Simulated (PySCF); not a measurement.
# C₅H₃N₂O₂−: a tour of settings, part 2 of 2

PySCF 2.14.0. Atoms count from 0. Earlier steps stand in the parts before.

## (6) Shielding tensors: PBE0/6-311G**

What the job is given:

```
{"job": {"kind": "nmr", "xc": "PBE0", "basis": "6-311G**", "pop": true, "scf": {"conv": 1e-15, "max_cycle": 89}}, "charge": -1, "multiplicity": 1}
O      2.664797    -1.012909     0.226394
C      2.222017     0.140372     0.122316
O      2.809679     1.220241     0.084341
C      0.647105     0.191609     0.024625
C     -0.073594    -1.008029     0.064438
C     -1.445206    -0.930461    -0.025351
N     -2.083704     0.233137    -0.145227
C     -1.307757     1.304860    -0.171752
N      0.005287     1.351873    -0.095216
H      0.465581    -1.937119     0.162357
H     -2.080960    -1.812253    -0.003880
H     -1.822046     2.257992    -0.269072
```

Level: GIAO PBE0/6-311G** NMR shielding, non-relativistic, gas phase.

Output:

```text
final grid: 116560 points
cycle   1  E = -451.7002572076  dE =  1.868e+00  |g| = 1.137e+00  |ddm| = 3.351e+00
cycle   2  E = -447.5023256536  dE =  4.198e+00  |g| = 3.507e+00  |ddm| = 4.594e+00
cycle   3  E = -451.7837402005  dE = -4.281e+00  |g| = 7.675e-01  |ddm| = 4.182e+00
cycle   4  E = -451.9351157948  dE = -1.514e-01  |g| = 2.318e-01  |ddm| = 8.234e-01
cycle   5  E = -451.9396027979  dE = -4.487e-03  |g| = 1.902e-01  |ddm| = 3.791e-01
cycle   6  E = -451.9478071750  dE = -8.204e-03  |g| = 5.163e-02  |ddm| = 1.972e-01
cycle   7  E = -451.9482875359  dE = -4.804e-04  |g| = 2.227e-02  |ddm| = 5.973e-02
cycle   8  E = -451.9483811881  dE = -9.365e-05  |g| = 6.466e-03  |ddm| = 2.209e-02
cycle   9  E = -451.9483885358  dE = -7.348e-06  |g| = 2.898e-03  |ddm| = 7.733e-03
cycle  10  E = -451.9483901915  dE = -1.656e-06  |g| = 6.875e-04  |ddm| = 2.679e-03
cycle  11  E = -451.9483902718  dE = -8.031e-08  |g| = 3.167e-04  |ddm| = 8.225e-04
cycle  12  E = -451.9483902954  dE = -2.356e-08  |g| = 9.044e-05  |ddm| = 3.386e-04
cycle  13  E = -451.9483902973  dE = -1.873e-09  |g| = 4.069e-05  |ddm| = 1.050e-04
cycle  14  E = -451.9483902975  dE = -2.584e-10  |g| = 1.896e-05  |ddm| = 4.607e-05
cycle  15  E = -451.9483902975  dE = -1.933e-11  |g| = 1.581e-05  |ddm| = 2.892e-05
cycle  16  E = -451.9483902976  dE = -5.218e-11  |g| = 4.394e-06  |ddm| = 1.584e-05
cycle  17  E = -451.9483902976  dE = -8.868e-12  |g| = 1.418e-06  |ddm| = 4.580e-06
cycle  18  E = -451.9483902976  dE =  1.023e-12  |g| = 6.066e-07  |ddm| = 1.646e-06
cycle  19  E = -451.9483902976  dE =  1.705e-12  |g| = 2.535e-07  |ddm| = 7.423e-07
cycle  20  E = -451.9483902976  dE =  0.000e+00  |g| = 1.058e-07  |ddm| = 2.696e-07
cycle  21  E = -451.9483902976  dE = -2.842e-12  |g| = 3.120e-08  |ddm| = 1.058e-07
cycle  22  E = -451.9483902976  dE =  3.411e-13  |g| = 2.011e-08  |ddm| = 2.148e-08
cycle  23  E = -451.9483902976  dE =  2.274e-13  |g| = 1.360e-08  |ddm| = 1.337e-08
cycle  24  E = -451.9483902976  dE =  2.160e-12  |g| = 1.268e-08  |ddm| = 9.602e-09
cycle  25  E = -451.9483902976  dE = -5.684e-13  |g| = 4.692e-09  |ddm| = 1.105e-08
cycle  26  E = -451.9483902976  dE = -1.251e-12  |g| = 8.673e-09  |ddm| = 8.225e-09
cycle  27  E = -451.9483902976  dE =  1.137e-13  |g| = 7.973e-09  |ddm| = 3.422e-09
cycle  28  E = -451.9483902976  dE =  1.705e-12  |g| = 7.524e-09  |ddm| = 8.703e-09
cycle  29  E = -451.9483902976  dE = -1.478e-12  |g| = 9.991e-09  |ddm| = 8.114e-09
cycle  30  E = -451.9483902976  dE =  1.364e-12  |g| = 4.140e-09  |ddm| = 6.500e-09
cycle  31  E = -451.9483902976  dE = -5.684e-13  |g| = 3.398e-09  |ddm| = 3.187e-09
cycle  32  E = -451.9483902976  dE = -4.547e-13  |g| = 3.404e-09  |ddm| = 1.968e-09
cycle  33  E = -451.9483902976  dE = -4.547e-13  |g| = 4.258e-09  |ddm| = 1.853e-09
cycle  34  E = -451.9483902976  dE =  5.684e-13  |g| = 3.269e-09  |ddm| = 1.083e-09
cycle  35  E = -451.9483902976  dE =  1.705e-12  |g| = 1.972e-09  |ddm| = 1.968e-09
cycle  36  E = -451.9483902976  dE = -6.821e-13  |g| = 2.503e-09  |ddm| = 1.681e-09
cycle  37  E = -451.9483902976  dE = -1.137e-13  |g| = 1.674e-09  |ddm| = 1.596e-09
cycle  38  E = -451.9483902976  dE =  1.137e-12  |g| = 2.347e-09  |ddm| = 1.831e-09
cycle  39  E = -451.9483902976  dE = -1.705e-12  |g| = 2.106e-09  |ddm| = 5.257e-10
cycle  40  E = -451.9483902976  dE =  1.137e-12  |g| = 1.488e-09  |ddm| = 6.811e-10
cycle  41  E = -451.9483902976  dE = -2.501e-12  |g| = 9.870e-10  |ddm| = 7.030e-10
cycle  42  E = -451.9483902976  dE =  7.958e-13  |g| = 9.388e-10  |ddm| = 8.262e-10
cycle  43  E = -451.9483902976  dE = -5.684e-13  |g| = 1.305e-09  |ddm| = 4.693e-10
cycle  44  E = -451.9483902976  dE =  6.821e-13  |g| = 1.115e-09  |ddm| = 4.064e-10
cycle  45  E = -451.9483902976  dE =  4.547e-13  |g| = 8.938e-10  |ddm| = 6.613e-10
cycle  46  E = -451.9483902976  dE = -3.411e-13  |g| = 7.966e-10  |ddm| = 2.179e-10
cycle  47  E = -451.9483902976  dE =  1.364e-12  |g| = 5.436e-10  |ddm| = 4.819e-10
cycle  48  E = -451.9483902976  dE = -1.251e-12  |g| = 6.252e-10  |ddm| = 3.683e-10
cycle  49  E = -451.9483902976  dE =  1.251e-12  |g| = 6.779e-10  |ddm| = 2.349e-10
cycle  50  E = -451.9483902976  dE =  2.274e-13  |g| = 6.021e-10  |ddm| = 1.896e-10
cycle  51  E = -451.9483902976  dE = -1.705e-12  |g| = 4.134e-10  |ddm| = 2.502e-10
cycle  52  E = -451.9483902976  dE =  1.933e-12  |g| = 3.889e-10  |ddm| = 2.796e-10
cycle  53  E = -451.9483902976  dE = -9.095e-13  |g| = 4.308e-10  |ddm| = 1.909e-10
cycle  54  E = -451.9483902976  dE =  7.958e-13  |g| = 3.532e-10  |ddm| = 1.985e-10
cycle  55  E = -451.9483902976  dE = -9.095e-13  |g| = 3.538e-10  |ddm| = 1.573e-10
cycle  56  E = -451.9483902976  dE = -5.684e-13  |g| = 2.943e-10  |ddm| = 1.290e-10
cycle  57  E = -451.9483902976  dE =  1.023e-12  |g| = 2.325e-10  |ddm| = 1.407e-10
cycle  58  E = -451.9483902976  dE = -1.592e-12  |g| = 2.283e-10  |ddm| = 1.311e-10
cycle  59  E = -451.9483902976  dE =  1.819e-12  |g| = 2.445e-10  |ddm| = 1.042e-10
cycle  60  E = -451.9483902976  dE =  3.411e-13  |g| = 2.209e-10  |ddm| = 8.429e-11
cycle  61  E = -451.9483902976  dE = -1.592e-12  |g| = 1.707e-10  |ddm| = 1.076e-10
cycle  62  E = -451.9483902976  dE =  0.000e+00  |g| = 1.640e-10  |ddm| = 1.030e-10
converged SCF energy = -451.9483902976

GIAO shielding tensors (ppm)
atom      isotropic    diamagn.    paramagn.     s11        s22        s33       span
  0 O       23.323     407.545    -384.222   -194.810    -13.356    278.135    472.944
  1 C       29.865     240.369    -210.504    -66.732     63.096     93.230    159.962
  2 O       10.057     400.456    -390.399   -177.977    -96.944    305.093    483.070
  3 C       11.724     259.563    -247.839    -98.348    -10.658    144.178    242.526
  4 C       63.893     258.333    -194.440    -47.205     58.648    180.236    227.441
  5 C       33.825     254.272    -220.447    -79.925     37.743    143.658    223.584
  6 N      -44.048     332.673    -376.721   -278.707   -148.793    295.355    574.062
  7 C       29.739     255.034    -225.296    -68.843     40.378    117.681    186.523
  8 N      -65.082     329.986    -395.068   -337.834   -140.250    282.837    620.671
  9 H       23.495      33.663     -10.168     20.150     21.128     29.207      9.057
 10 H       23.575      31.341      -7.766     19.730     23.130     27.864      8.134
 11 H       22.829      31.224      -8.395     17.792     24.106     26.589      8.797
```

Run time: 60 s. Hardware: 1 thread of Arm Neoverse V1, shared host; peak memory 0.88 GiB.

Despite a needlessly tight threshold, the SCF converged in 62 cycles.

This run: δ C3 178.7, C7 160.6, C1 160.5, C5 156.6, H11 9.25, H9 8.59 ppm.

## (7) Run by run: NMR shifts

Isotropic shieldings (ppm) of some atoms, chosen among heavy atoms and hydrogens apart, means over like atoms, with basis size and wall time:

```csv
run,C3,C7,H11,H10,O0,N6,N8,functions,time
LDA/6-31G in methanol,36.7,46.4,22.73,23.29,32.2,-30.4,-25.6,87,7.7 s
CAM-B3LYP/def2-SVP,16.9,39.2,23.06,23.79,47.5,-26.4,-47.0,141,20 s
PBE0/6-311G**,11.7,29.7,22.83,23.57,16.7,-44.0,-65.1,180,60 s
```

## (8) What came out

What follows sums up all 2 parts.

| quantity | value |
| --- | --- |
| lowest singlet (OLYP/def2-SVPD) | 2.03 eV (612 nm), f = 0.000 |
| brightest single state of those computed | state 8, 3.63 eV, f = 0.010 |
| lowest triplet | 1.95 eV |
| shieldings of C, H (LDA/6-31G, methanol) | C3 36.7, C1 43.7, C7 46.4, C5 47.7, C4 77.9, H11 22.7, H10 23.3, H9 23.7 ppm and more |
| largest coupling of the table (OPBE/def2-SVP) | 1J(C,H) C7–H11, 244.9 Hz |
| range of the shielding of N8 | -65.1 to -25.6 ppm |

Single values in the summary come from the first run of each kind that ended normally (OLYP/def2-SVPD; LDA/6-31G; OPBE/def2-SVP), which need not be the best level. The lowest singlet, at 2.03 eV, is HOMO→LUMO 1.00 and is dark; of the 12 states computed, the strongest absorption comes from state 8 at 3.63 eV. The lowest triplet lies 0.08 eV below the lowest singlet. The lowest singlet lies above −ε(HOMO); no detachment energy was computed, so the anion's states may not be bound. NICS(1)zz of -25 ppm above the planar ring from C3 marks a diatropic (aromatic) ring current. In the run at OPBE/def2-SVP, the largest coupling of the table is C7–H11, 244.9 Hz, of which the Fermi-contact term gives 244.3 Hz. Couplings across rotatable bonds belong to this one conformer; where others are populated, the observed values are averages. Across the 3 runs the shielding of N8 moves most, between -65.1 (PBE0/6-311G**) and -25.6 ppm (LDA/6-31G in methanol). Couplings from bases without tight functions are rough. At OPBE/def2-SVP the HOMO lies above zero (+0.35 eV), as often for anions in the gas phase: self-interaction error lifts it, or the electron is held by the finite basis alone; counter-ions and solvent are missing.
